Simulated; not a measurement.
# C3H15NSi3: molecular dynamics, part 2 of 2

The plan is to follow the molecule's vibrations and see whether its bonds hold. The start is relaxed first. Runs: 150 steps of 0.25 fs under a Langevin thermostat, set from 1500 K to 10 K by a schedule; 150 steps of 0.5 fs under a Langevin thermostat at 1000 K. SMILES of the start: CN(C)[Si](C)([SiH3])[SiH3].

RKS B3LYP/STO-3G. The steps go on from the part before.

**7. Snapshots as a file**

Positions (Å) and forces (eV/Å):

```xyz
22
time_fs=7.5 T=583 dE=2.7275
Si    0.105   -0.048    0.003   -1.842   -2.575    1.305
N     0.123   -0.535    1.786    5.084    3.275   -1.518
C    -1.070   -0.611    2.570    1.036   -5.096    3.498
H    -1.544   -1.521    2.214   -1.066   -0.492   -0.497
H    -0.658   -1.015    3.589   -1.046    1.046   -1.251
H    -1.856    0.038    2.846   -1.199    2.766   -0.273
C     1.124    0.535    2.563    1.682   -6.169   -1.637
H     1.201   -0.028    3.586    0.023    2.357   -1.442
H     2.192    0.569    2.020   -2.683   -0.181    1.449
H     0.623    1.442    2.410   -0.748    2.699    1.092
Si    2.184    0.035   -0.876    0.396    0.981    0.110
H     2.902   -1.120   -0.334    0.011    0.394   -0.579
H     2.193    0.190   -2.350   -0.018   -0.536    0.852
H     2.806    1.285   -0.390   -0.114   -0.763   -0.179
C    -0.839    1.517   -0.153   -3.721   -0.044    2.815
H    -1.926    1.578    0.332    2.534   -0.948   -1.590
H    -0.459    2.437    0.178    1.792    1.574    1.087
H    -0.884    1.639   -1.172   -1.124    0.671   -3.512
Si   -1.209   -1.785   -0.954    1.417    0.407    0.505
H    -2.460   -2.160   -0.360   -0.515    0.605   -0.036
H    -1.284   -1.623   -2.381   -0.410    0.163   -0.208
H    -0.517   -3.033   -0.803    0.510   -0.134    0.009
22
time_fs=15.0 T=1034 dE=2.8034
Si    0.131   -0.104    0.009   -1.955   -1.292   -1.081
N     0.166   -0.514    1.742    1.921    1.806    2.702
C    -1.054   -0.661    2.641   -1.207    2.475   -1.042
H    -1.567   -1.562    2.317   -0.576   -0.678    0.086
H    -0.632   -0.762    3.641   -0.226   -0.373    0.621
H    -1.885    0.233    2.700    2.337   -2.029   -0.473
C     1.089    0.499    2.487    2.008    3.096    2.170
H     1.269    0.514    3.595   -0.108   -3.514    0.022
H     2.158    0.733    2.156   -1.412   -1.388   -0.773
H     0.787    1.552    2.746   -1.658    0.440   -2.757
Si    2.207    0.067   -0.906    1.349   -1.144    3.992
H     3.169   -1.025   -0.506   -1.138    0.910   -0.253
H     2.281    0.118   -2.240   -0.294    0.070   -3.493
H     2.819    1.281   -0.449    0.061    0.295    0.116
C    -0.894    1.478   -0.121   -0.133    0.683   -1.383
H    -1.951    1.162    0.170    1.486    1.433    1.143
H    -0.301    2.392    0.304   -2.220   -1.765   -0.091
H    -1.116    1.733   -1.179    0.778    0.000    0.055
Si   -1.200   -1.822   -0.964   -1.611    0.198    1.107
H    -2.455   -2.272   -0.172    1.777    0.971   -0.833
H    -1.759   -1.437   -2.272    0.507   -0.148    0.454
H    -0.483   -3.064   -1.085    0.312   -0.043   -0.289
22
time_fs=22.5 T=970 dE=3.1219
Si    0.134   -0.219   -0.016   -1.549    1.085   -0.216
N     0.265   -0.463    1.769   -2.155   -3.043    1.686
C    -1.024   -0.702    2.692   -1.166    2.465   -6.750
H    -1.705   -1.533    2.417    0.726   -0.250   -0.240
H    -0.841   -0.737    3.709    1.155    0.021    3.094
H    -1.607    0.240    2.398   -0.035   -1.089    1.490
C     1.032    0.582    2.487   -0.920    0.622   -3.893
H     1.234    0.125    3.454    0.245    1.226    1.081
H     1.889    0.495    1.798    1.211    1.437    1.098
H     0.461    1.607    2.275    1.796   -1.557    1.971
Si    2.238    0.090   -0.920   -1.062    2.222   -2.522
H     3.135   -0.890   -0.564    1.292   -1.419    0.823
H     2.247    0.019   -2.467   -0.347    0.118    2.126
H     2.822    1.427   -0.607   -0.453   -1.009   -0.061
C    -0.976    1.417   -0.144    4.546    1.767   -2.639
H    -1.838    1.237    0.371   -3.980   -1.005    0.867
H    -0.484    2.081    0.631   -0.085    0.203   -1.669
H    -1.141    1.971   -1.228    0.520   -1.751    3.604
Si   -1.151   -1.833   -0.995    1.621    0.680   -1.790
H    -2.232   -2.122   -0.242   -1.833   -1.256    2.477
H    -2.016   -1.191   -2.004    1.299   -0.388   -0.463
H    -0.380   -3.060   -1.358   -0.827    0.923   -0.075
22
time_fs=30.0 T=1276 dE=1.6772
Si    0.106   -0.290   -0.050    0.472    2.140    2.434
N     0.294   -0.523    1.856    0.255   -0.266   -2.550
C    -0.962   -0.689    2.646    0.086   -0.763    2.151
H    -1.509   -1.609    2.361    0.070    0.249   -0.089
H    -0.806   -0.722    3.801    0.566   -0.467   -1.962
H    -1.604    0.169    2.588   -1.393    1.124   -0.642
C     1.026    0.657    2.427   -0.070   -0.454   -0.040
H     1.223    0.246    3.438    0.338    1.410    0.337
H     1.979    0.751    1.866   -0.116    0.279    0.357
H     0.465    1.656    2.400    0.677   -1.064    0.458
Si    2.241    0.095   -0.941   -0.497   -1.534    2.312
H     3.233   -0.891   -0.332   -1.119    1.007   -1.045
H     1.998   -0.069   -2.325    0.473   -0.092   -0.935
H     2.732    1.401   -0.626    0.077    0.404   -0.154
C    -1.021    1.323   -0.114    0.588    0.184   -2.794
H    -2.027    1.248    0.298   -0.399   -0.523   -0.274
H    -0.516    1.934    0.550    1.347    1.817    2.498
H    -1.030    2.061   -1.008   -0.264   -2.220    0.787
Si   -1.096   -1.828   -1.016   -2.308   -1.377    0.896
H    -2.180   -2.312   -0.056    1.371    0.334   -1.120
H    -1.813   -1.017   -1.957   -0.136   -0.270   -0.607
H    -0.444   -2.957   -1.643   -0.018    0.084   -0.019
22
time_fs=37.5 T=714 dE=2.7999
Si    0.096   -0.324   -0.059    1.901    1.710    2.992
N     0.334   -0.590    1.850    1.653    2.271   -1.988
C    -0.926   -0.668    2.647    2.108   -3.777    2.831
H    -1.349   -1.635    2.284   -0.540    0.412    0.526
H    -0.453   -0.898    3.748   -2.194    0.905   -2.555
H    -1.716    0.083    2.672   -0.143    1.025   -0.097
C     1.049    0.677    2.385    1.663   -1.400    2.629
H     1.307    0.708    3.466    0.127   -2.599    0.552
H     2.013    1.036    2.067    0.842   -0.578   -2.025
H     0.532    1.544    2.571   -3.286    3.423   -1.584
Si    2.214    0.099   -0.945   -2.273    0.011   -0.254
H     3.131   -0.788   -0.349    0.783   -0.686    0.127
H     2.015   -0.135   -2.372    0.543    0.044    0.294
H     2.668    1.441   -0.724    0.043    0.280   -0.028
C    -0.981    1.242   -0.051   -3.171   -3.105    1.510
H    -2.156    0.972    0.018    3.286    0.820    0.733
H    -0.578    1.863    0.746   -0.692    0.569    0.192
H    -0.959    1.720   -0.961    0.625    1.967   -2.892
Si   -1.077   -1.857   -1.037   -0.572   -1.238   -1.835
H    -1.967   -2.551   -0.145   -0.471    0.157   -0.072
H    -1.653   -1.069   -2.106   -0.877    0.009    0.396
H    -0.502   -2.857   -1.905    0.649   -0.223    0.549
```

Reading of run 1. The set-point goes from 1500 to 10 K in 38 fs, and the last tenth of the run averages 737 K. Such a rate, of order 10^17 K/s, is far beyond any furnace or quench, and the atoms lag the set-point. The bonding pattern survives the run.

**8. Run 2**

150 steps of 0.5 fs under a Langevin thermostat at 1000 K, starting from the last frame of an earlier run, with new velocities.

Input file input.yaml:

```yaml
crystal:
  periodic: [false, false, false]
  atoms:
    - { symbol: Si, position_ang: [0.095748, -0.324402, -0.059201] }
    - { symbol: "N", position_ang: [0.333818, -0.58985, 1.850068] }
    - { symbol: C, position_ang: [-0.926172, -0.667576, 2.64744] }
    - { symbol: H, position_ang: [-1.348526, -1.635242, 2.284072] }
    - { symbol: H, position_ang: [-0.452541, -0.897653, 3.748428] }
    - { symbol: H, position_ang: [-1.715936, 0.083018, 2.672323] }
    - { symbol: C, position_ang: [1.048993, 0.676578, 2.38499] }
    - { symbol: H, position_ang: [1.306899, 0.707919, 3.465675] }
    - { symbol: H, position_ang: [2.01282, 1.035636, 2.067374] }
    - { symbol: H, position_ang: [0.532334, 1.543605, 2.570917] }
    - { symbol: Si, position_ang: [2.21437, 0.099243, -0.944948] }
    - { symbol: H, position_ang: [3.131285, -0.787906, -0.349372] }
    - { symbol: H, position_ang: [2.015312, -0.134988, -2.372303] }
    - { symbol: H, position_ang: [2.668437, 1.440786, -0.724092] }
    - { symbol: C, position_ang: [-0.981334, 1.242227, -0.051493] }
    - { symbol: H, position_ang: [-2.156124, 0.972031, 0.018384] }
    - { symbol: H, position_ang: [-0.578402, 1.862622, 0.745496] }
    - { symbol: H, position_ang: [-0.958606, 1.719647, -0.961238] }
    - { symbol: Si, position_ang: [-1.077549, -1.857415, -1.036713] }
    - { symbol: H, position_ang: [-1.967414, -2.550776, -0.14511] }
    - { symbol: H, position_ang: [-1.652673, -1.068549, -2.105551] }
    - { symbol: H, position_ang: [-0.501658, -2.857032, -1.905081] }
basis:
  gaussian: { orbitals: STO-3G }
hamiltonian:
  xc: b3lyp
md:
  timestep: 0.5
  n_steps: 150
  ensemble: nvt_langevin
  temperature: 1000.0
  initial_velocities: maxwell_boltzmann
  seed: 650927
  friction: 0.01
```

On the command line:

```sh
> dft run input.yaml --threads 1 --pin off --max-ram 2048MiB --backend cpu --events-out ev --progress --plain --runs-dir out
```

The log of the run, cut to the lines that bear on the results:

```text
Warning: RAYON_NUM_THREADS=1 ignored (pool sized by the plan → 1); use --threads N
[...]
Functional definition: B3LYP
[...]
870 factors; integrals over basis functions are off by at most 1.6e-5 eV
[...]
mean field -28145.72572338 eV, -1034.3363424762 hartree, gradient 5.5e-5 eV, S^2 0.000000; 0 other end points of the search recorded, 0 dependent functions left out
[...]
reference -28145.72598564 eV, -1034.3363521140 hartree; 41, 41 occupied and 21, 21 virtual orbitals, 870 factors
md step     0: t =     0.00 fs  T =   954.5 K  F+E_penalty+E_count = -28145.72572338 eV  E_kin = 2.714460 eV  (21 SCF iters)
[...]
md step    18: t =     9.00 fs  T =   819.6 K  F+E_penalty+E_count = -28145.60611604 eV  E_kin = 2.330575 eV  (25 SCF iters)
[...]
md step    36: t =    18.00 fs  T =  1100.5 K  F+E_penalty+E_count = -28146.45732684 eV  E_kin = 3.129633 eV  (25 SCF iters)
[...]
md step    54: t =    27.00 fs  T =  1075.6 K  F+E_penalty+E_count = -28146.66256495 eV  E_kin = 3.058565 eV  (22 SCF iters)
[...]
md step    71: t =    35.50 fs  T =  1003.7 K  F+E_penalty+E_count = -28146.62897425 eV  E_kin = 2.854269 eV  (23 SCF iters)
md step    72: t =    36.00 fs  T =  1052.9 K  F+E_penalty+E_count = -28146.79565001 eV  E_kin = 2.994143 eV  (27 SCF iters)
```

**9. The output, continued: dynamics from the last frame of an earlier run**

The log, continued, cut to the lines that bear on the results:

```text
md step    73: t =    36.50 fs  T =  1070.2 K  F+E_penalty+E_count = -28146.84383412 eV  E_kin = 3.043444 eV  (27 SCF iters)
[...]
md step    92: t =    46.00 fs  T =  1094.4 K  F+E_penalty+E_count = -28146.44143308 eV  E_kin = 3.112029 eV  (25 SCF iters)
[...]
md step   111: t =    55.50 fs  T =  1111.2 K  F+E_penalty+E_count = -28146.55173087 eV  E_kin = 3.159894 eV  (24 SCF iters)
[...]
md step   130: t =    65.00 fs  T =   839.7 K  F+E_penalty+E_count = -28145.89554690 eV  E_kin = 2.387749 eV  (24 SCF iters)
[...]
md step   149: t =    74.50 fs  T =   829.2 K  F+E_penalty+E_count = -28146.02982266 eV  E_kin = 2.358148 eV  (24 SCF iters)
[...]
md step   150: t =    75.00 fs  T =   789.2 K  F+E_penalty+E_count = -28145.93170214 eV  E_kin = 2.244314 eV  (23 SCF iters)
Total energy: -28145.93196541 eV, -1034.3439217309 hartree
[...]
Atom 12 at     1.883718     0.060142    -2.303257 Å, force    -0.467825     0.061541     0.671547 eV/Å
Atom 13 at     3.114159     0.673166    -0.605395 Å, force     0.377883     0.874299     0.878769 eV/Å
Atom 14 at    -0.676116     1.616968    -0.485636 Å, force    -2.903396     2.505976     0.309340 eV/Å
Atom 15 at    -0.558100     1.767290    -1.558893 Å, force    -0.193738    -0.509520    -0.587206 eV/Å
Atom 16 at    -1.839350     1.598583    -0.276196 Å, force     2.609306     0.851332    -0.402240 eV/Å
Atom 17 at    -0.170582     2.581632    -0.099473 Å, force    -1.058757    -1.928107     0.261793 eV/Å
Atom 18 at    -1.098771    -1.965453    -0.447322 Å, force    -0.328647     0.098806    -0.596645 eV/Å
Atom 19 at    -2.418581    -1.650798    -0.872216 Å, force    -0.884045    -0.010475     0.289084 eV/Å
Atom 20 at    -0.616960    -2.575421    -1.649623 Å, force     0.608713    -0.141784    -0.158679 eV/Å
Atom 21 at    -1.100355    -2.995343     0.591629 Å, force     0.005964     0.504100    -0.238525 eV/Å
Dipole moment:    -0.183232     0.103392     0.182199 e Å
```

Wall time 21 min (1 thread of Arm Neoverse V1, shared host); peak memory 0.18 GiB.

**10. The trajectory**

One step in 11; energies are changes from step 0:

```tsv
time (fs)	T (K)	potential energy change (meV/atom)
0.0	955	0.0
5.5	1141	-41.9
11.0	747	8.9
16.5	1088	-35.5
22.0	989	-32.8
27.5	985	-34.9
33.0	984	-36.6
38.5	922	-22.5
44.0	886	-17.2
49.5	1070	-24.4
55.0	1082	-31.1
60.5	993	-30.4
66.0	843	-11.7
71.5	1228	-52.7
75.0	789	-9.4
```

time (fs), T (K) and a bar:
```
      0.0        955 ##############
      3.5       1106 #######################
      6.5       1134 #########################
     10.0        700 
     13.0        831 #######
     16.5       1088 ######################
     19.5       1031 ###################
     23.0        989 ################
     26.0       1026 ###################
     29.5        893 ###########
     32.5       1030 ###################
     36.0       1053 ####################
     39.0        893 ###########
     42.5       1039 ###################
     45.5       1014 ##################
     49.0       1044 ####################
     52.0       1182 ###########################
     55.5       1111 #######################
     58.5        943 ##############
     62.0       1138 #########################
     65.0        840 ########
     68.5        932 #############
     71.5       1228 ##############################
     75.0        789 #####
```

**11. Snapshots as a file**

Positions (Å) and forces (eV/Å):

```xyz
22
time_fs=15.0 T=873 dE=-0.3011
Si    0.158   -0.295    0.108   -2.349    2.277   -5.799
N     0.421   -0.562    1.739   -0.246   -1.371    3.779
C    -0.794   -0.760    2.609   -2.332    3.101   -4.688
H    -1.636   -1.300    2.159    0.454   -1.145   -0.117
H    -0.637   -1.004    3.585    1.198   -1.653    3.856
H    -1.237    0.267    2.637   -0.239   -0.254    0.634
C     1.087    0.603    2.377   -0.784    1.688   -0.889
H     1.550    0.216    3.328   -0.015    1.167   -0.499
H     1.785    0.936    1.558    0.419    0.276    1.596
H     0.272    1.495    2.526    2.416   -2.046    0.222
Si    2.187    0.052   -0.966   -0.135   -0.019   -1.691
H     3.103   -0.898   -0.500    0.918   -0.688    1.022
H     2.293   -0.332   -2.397   -0.930    0.295    0.721
H     2.874    1.332   -1.008   -0.400    0.036    0.552
C    -1.069    1.320   -0.219    4.759    1.743    0.754
H    -2.016    1.082   -0.537   -3.075   -1.420   -1.178
H    -1.234    1.836    0.760    0.395    0.043   -0.724
H    -0.684    2.107   -1.010   -0.462   -1.774    1.998
Si   -1.163   -1.800   -1.017    0.053    1.212   -0.985
H    -2.315   -2.033   -0.224   -0.452   -0.575    0.590
H    -1.811   -1.038   -2.179    1.268   -1.188    1.042
H    -0.467   -3.043   -1.349   -0.461    0.297   -0.194
22
time_fs=30.0 T=918 dE=-0.5945
Si    0.107   -0.168    0.007    1.043   -3.213    1.861
N     0.469   -0.529    1.781   -0.836    0.815   -0.390
C    -0.819   -0.830    2.561    1.168   -2.291    3.216
H    -1.395   -1.568    1.958   -0.277    0.771    0.035
H    -0.538   -1.522    3.543   -0.542    2.250   -2.475
H    -1.471    0.022    2.983    0.830   -0.814   -1.033
C     1.284    0.629    2.472   -0.589   -1.170   -3.124
H     1.792    0.027    3.260    0.160    1.486    0.393
H     2.015    1.059    1.645   -1.278   -0.926    2.293
H     0.538    1.423    2.749    1.054   -0.213    0.690
Si    2.178   -0.039   -0.961   -0.458    0.227    1.258
H     3.166   -0.955   -0.347   -0.613    0.440   -0.588
H     1.797   -0.377   -2.293    0.726    0.005   -0.756
H     2.661    1.338   -0.802   -0.019   -0.537   -0.445
C    -0.890    1.297   -0.274   -3.760   -0.477   -3.176
H    -1.742    0.934   -1.050    2.671    1.643    1.413
H    -1.495    1.825    0.427   -0.112    0.251    1.689
H    -0.193    1.980   -0.692    0.131    1.616   -1.241
Si   -1.244   -1.818   -0.910    0.706   -0.973   -1.682
H    -2.516   -1.984   -0.206    0.176    0.352   -0.432
H    -1.417   -1.599   -2.439   -0.099    0.057    2.249
H    -0.674   -3.180   -0.911   -0.082    0.703    0.247
22
time_fs=45.0 T=940 dE=-0.4989
Si    0.084   -0.177   -0.017   -0.227    0.856    1.099
N     0.400   -0.403    1.829    0.421   -0.191   -1.777
C    -0.834   -0.932    2.567    0.637    1.942   -1.853
H    -1.457   -1.512    1.834    0.050    1.036    0.606
H    -0.668   -1.602    3.364    1.252   -1.562    1.726
H    -1.297   -0.056    3.038   -1.301    0.088   -0.125
C     1.345    0.539    2.572   -4.310    0.845    1.874
H     1.851    0.161    3.436   -0.449   -1.544    1.721
H     2.180    0.851    2.102    3.666    0.736   -4.167
H     0.982    1.570    2.905   -0.829   -1.226   -0.160
Si    2.101   -0.113   -0.949    3.583    0.857   -0.559
H     3.184   -1.077   -0.575   -1.134    0.646    0.393
H     2.301   -0.206   -2.365   -0.984   -0.305   -0.583
H     2.729    1.248   -0.828   -0.655   -1.093    0.531
C    -0.833    1.495   -0.520    1.356    0.055    4.843
H    -1.452    1.414   -1.341   -1.484   -0.350   -2.813
H    -1.522    1.492    0.352   -0.271    0.485   -0.421
H    -0.380    2.528   -0.466    0.286   -1.451   -0.400
Si   -1.248   -1.896   -0.767    1.318    0.849    1.526
H    -2.619   -1.670   -0.481   -0.654   -0.204    0.479
H    -1.171   -1.807   -2.152    0.250   -0.376   -1.583
H    -0.661   -3.100   -0.201   -0.521   -0.091   -0.359
22
time_fs=60.0 T=935 dE=-0.5238
Si   -0.015   -0.135    0.061    1.071    1.864   -2.531
N     0.260   -0.285    1.736   -0.881   -0.663    4.207
C    -0.760   -0.870    2.695    0.096   -0.323   -0.634
H    -1.486   -1.411    2.074   -0.149   -0.694    0.144
H    -0.207   -1.604    3.411   -1.371    1.397   -0.869
H    -1.413   -0.098    3.217    1.101   -0.548    0.179
C     1.285    0.361    2.609    3.048   -1.239   -1.610
H     1.411   -0.195    3.654    0.039    0.851   -2.647
H     2.277    0.319    1.893   -2.124    0.512    2.857
H     1.046    1.404    2.869    0.076    0.562   -0.051
Si    2.088   -0.109   -0.984   -2.343   -0.423    1.149
H     2.661   -1.338   -0.475    0.453    0.117   -0.537
H     1.872   -0.079   -2.437    0.612    0.112    0.580
H     2.719    1.010   -0.344    0.657    0.258   -0.587
C    -0.845    1.563   -0.524    3.128   -0.467   -1.929
H    -0.692    1.689   -1.674   -1.855   -0.835    1.846
H    -1.731    1.992   -0.059   -0.666   -0.343   -0.463
H    -0.034    2.254   -0.304    0.281    0.672    1.152
Si   -1.145   -1.908   -0.611   -1.420   -0.327    4.658
H    -2.512   -1.567   -0.445   -0.839    0.044   -0.528
H    -0.853   -2.385   -1.804    0.786   -1.152   -4.047
H    -1.036   -3.078    0.280    0.300    0.623   -0.338
22
time_fs=75.0 T=789 dE=-0.2060
Si   -0.043   -0.010    0.067    1.221   -1.905    2.489
N     0.098   -0.218    1.856    3.245    2.446   -4.365
C    -0.789   -0.857    2.740   -2.354    1.190    2.436
H    -1.635   -1.415    2.330    0.080   -0.387   -0.825
H    -0.175   -1.514    3.348   -0.275   -0.877    1.121
H    -1.312   -0.075    3.403    0.528   -1.065   -0.039
C     1.381    0.290    2.578   -7.670    2.684    0.765
H     1.073   -0.161    3.467    1.729   -1.745    2.804
H     2.200   -0.051    2.062    3.480   -0.495   -1.216
H     1.200    1.381    2.920    1.492   -1.003   -1.621
Si    1.990   -0.148   -0.845    0.854   -0.532   -2.487
H     2.585   -1.447   -0.883   -0.094   -0.617    0.512
H     1.884    0.060   -2.303   -0.468    0.061    0.671
H     3.114    0.673   -0.605    0.378    0.874    0.879
C    -0.676    1.617   -0.486   -2.903    2.506    0.309
H    -0.558    1.767   -1.559   -0.194   -0.509   -0.587
H    -1.839    1.599   -0.276    2.609    0.851   -0.402
H    -0.171    2.582   -0.100   -1.059   -1.928    0.262
Si   -1.099   -1.966   -0.447   -0.329    0.099   -0.597
H    -2.419   -1.651   -0.872   -0.884   -0.011    0.289
H    -0.617   -2.575   -1.650    0.609   -0.142   -0.159
H    -1.100   -2.995    0.592    0.006    0.504   -0.238
```

Reading of run 2. Against a set 1000 K the second half averages 1012 K with a spread of 114 K. The bonding pattern survives the run.

**12. What came out**

What follows sums up all 2 parts.

| quantity | value |
| --- | --- |
| relaxation of the start | 27 moves, 0.619 eV lower |
| run 1: length | 150 steps of 0.25 fs |
| run 1: temperature, first and last step | 1432 and 714 K |
| run 1: temperature, second half | mean 993 K, from 676 to 1507 K |
| run 1: potential energy, second half | +116 meV/atom from this run's first step |
| run 1: bonds formed or broken | 0 |
| run 2: length | 150 steps of 0.5 fs |
| run 2: temperature, first and last step | 955 and 789 K |
| run 2: temperature, second half | mean 1012 K, from 789 to 1228 K |
| run 2: potential energy, second half | -29 meV/atom from this run's first step |
| run 2: bonds formed or broken | 0 |

Mean temperatures of the second halves: 993 K, 1012 K. No bond formed or broke in any run. Averages from a run of 75 fs with 22 atoms are rough. The nuclei move classically, without zero-point motion, which matters most for hydrogen. In so small a basis the energies are only a sketch.
